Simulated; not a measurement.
# NBrO (nitrosyl bromide): CCSD(T)/def2-TZVP

Aim: the electronic atomisation energy of NBrO (nitrosyl bromide) at CCSD(T)/def2-TZVP, from 4 runs. 

The results are computed with an electronic-structure code.

48 further runs of the same task are left out: 48 set aside as unsound or not needed.

## Step 1: The structure to begin with

The species is NBrO (3 atoms), meant as a singlet with charge 0. SMILES: `O=NBr`. The shape is that of a PBE0-D4/def2-TZVP optimisation.

Bond lengths: O1–N2 1.126 Å, N2–Br3 2.117 Å. Angles: O1–N2–Br3 114.9°.

## Step 2: The energy at CCSD(T)/def2-TZVP

The input, input.yaml:

```yaml
crystal:
  periodic: [false, false, false]
  atoms:
    - symbol: O
      position_ang: [0.941780, -0.646800, 0.448530]
    - symbol: "N"
      position_ang: [-0.044940, -0.636480, -0.092930]
    - symbol: Br
      position_ang: [-0.896840, 1.283280, -0.355590]
basis:
  gaussian:
    orbitals: def2-TZVP
correlation:
  method: ccsd_t
  frozen_orbitals: {Br: 9, "N": 1, O: 1}
accuracy: high
scf:
  omitted_lower_state_checks: [cluster_reference, increment]
```

On the command line:

```
dft run input.yaml --threads 1 --pin off --max-ram 3480MiB --events-out events.jsonl --progress --plain --runs-dir runs
```

What it wrote (excerpt; [...] marks lines left out):

```text
Warning: RAYON_NUM_THREADS=1 ignored (pool sized by the plan → 1); use --threads N
Functional definition: HF
  name "HF"
[...]
1633 factors; integrals over basis functions are off by at most 4.8e-9 eV
[...]
mean field -73516.38299009 eV, -2701.6772436917 hartree, gradient 1.8e-8 eV, S^2 0.000000; 0 other end points of the search recorded, 0 dependent functions left out; unrestricted orbitals would lower it
11 core orbitals not correlated: weight in the atoms' cores, before any rotation towards them, 1.000 or more for the frozen orbitals, at most 0.000 for the correlated occupied ones
reference -73516.38299009 eV, -2701.6772436917 hartree; 14, 14 occupied and 85, 85 virtual orbitals, 1633 factors
second order -19.50566589 eV of doubles, -0.00000000 eV of singles
cycle   1  -18.60727894 eV  change    9.0e-1 eV  update   1.3e-1
[...]
cycle  26  -19.40617256 eV  change  -6.1e-10 eV  update   1.8e-9
perturbative correction -0.99463432 eV, -0.0365521369 hartree
Total energy: -73536.78379697 eV, -2702.4269595162 hartree
Checks for a lower state left out: cluster_reference, increment
```

It took 25 s on 1 thread of Arm Neoverse V1, shared host; peak memory 0.61 GiB.

## Step 3: The Br atom at the same level

The input, in.yaml:

```yaml
crystal:
  periodic: [false, false, false]
  atoms:
    - symbol: Br
      position_ang: [0.000000, 0.000000, 0.000000]
basis:
  gaussian:
    orbitals: def2-TZVP
magnetization:
  spin_polarized: true
  initial_magnetization: 1
correlation:
  method: ccsd_t
  frozen_orbitals: {Br: 9}
accuracy: high
scf:
  omitted_lower_state_checks: [cluster_reference, increment]
```

Run the same way, it converges to -2572.66165 Eh (log not shown).

## Step 4: The N atom

The input, molecule.yaml:

```yaml
crystal:
  periodic: [false, false, false]
  atoms:
    - symbol: N
      position_ang: [0.000000, 0.000000, 0.000000]
basis:
  gaussian: {orbitals: def2-TZVP}
magnetization: {spin_polarized: true, initial_magnetization: 3}
correlation: {method: ccsd_t, frozen_orbitals: {"N": 1}}
accuracy: high
scf: {omitted_lower_state_checks: [cluster_reference, increment]}
```

Run the same way, it converges to -54.51594 Eh (log not shown).

## Step 5: The O atom at the same level

The input, job.yaml:

```yaml
crystal:
  periodic: [false, false, false]
  atoms:
    - {symbol: O, position_ang: [0.000000, 0.000000, 0.000000]}
basis:
  gaussian: {orbitals: def2-TZVP}
magnetization: {spin_polarized: true, initial_magnetization: 2}
correlation: {method: ccsd_t, frozen_orbitals: {O: 1}}
accuracy: high
scf: {omitted_lower_state_checks: [cluster_reference, increment]}
```

Run the same way, it converges to -74.97675 Eh (log not shown).

## Step 6: What came out

At CCSD(T)/def2-TZVP, 11 core orbitals frozen:

```
                                              quantity           value
                                molecule: total energy  -2702.42696 Eh
molecule: correlation energy (11 core orbitals frozen)      -749.7 mEh
                              molecule: (T) correction      -36.55 mEh
                               molecule: T1 diagnostic           0.017
                                 Br atom: total energy  -2572.66165 Eh
  Br atom: correlation energy (9 core orbitals frozen)      -263.5 mEh
                               Br atom: (T) correction       -6.79 mEh
            Br atom: ⟨S²⟩ of the reference determinant           0.759
                                Br atom: T1 diagnostic           0.005
                                  N atom: total energy    -54.51594 Eh
    N atom: correlation energy (1 core orbital frozen)      -113.2 mEh
                                N atom: (T) correction       -2.26 mEh
             N atom: ⟨S²⟩ of the reference determinant           3.758
                                 N atom: T1 diagnostic           0.006
                                  O atom: total energy    -74.97675 Eh
    O atom: correlation energy (1 core orbital frozen)      -161.1 mEh
                                O atom: (T) correction       -2.85 mEh
             O atom: ⟨S²⟩ of the reference determinant           2.008
                                 O atom: T1 diagnostic           0.006
                         electronic atomisation energy        7.419 eV
```

Taking the molecule apart into free atoms costs 7.42 eV (716 kJ/mol), before zero-point energy and without spin-orbit coupling. The restricted solution (molecule) is unstable to spin breaking: an unrestricted one lies lower. The triples (molecule) make up 4.9 % of the correlation energy. The triples (Br atom) make up 2.6 % of the correlation energy. The triples (N atom) make up 2.0 % of the correlation energy. The triples (O atom) make up 1.8 % of the correlation energy.
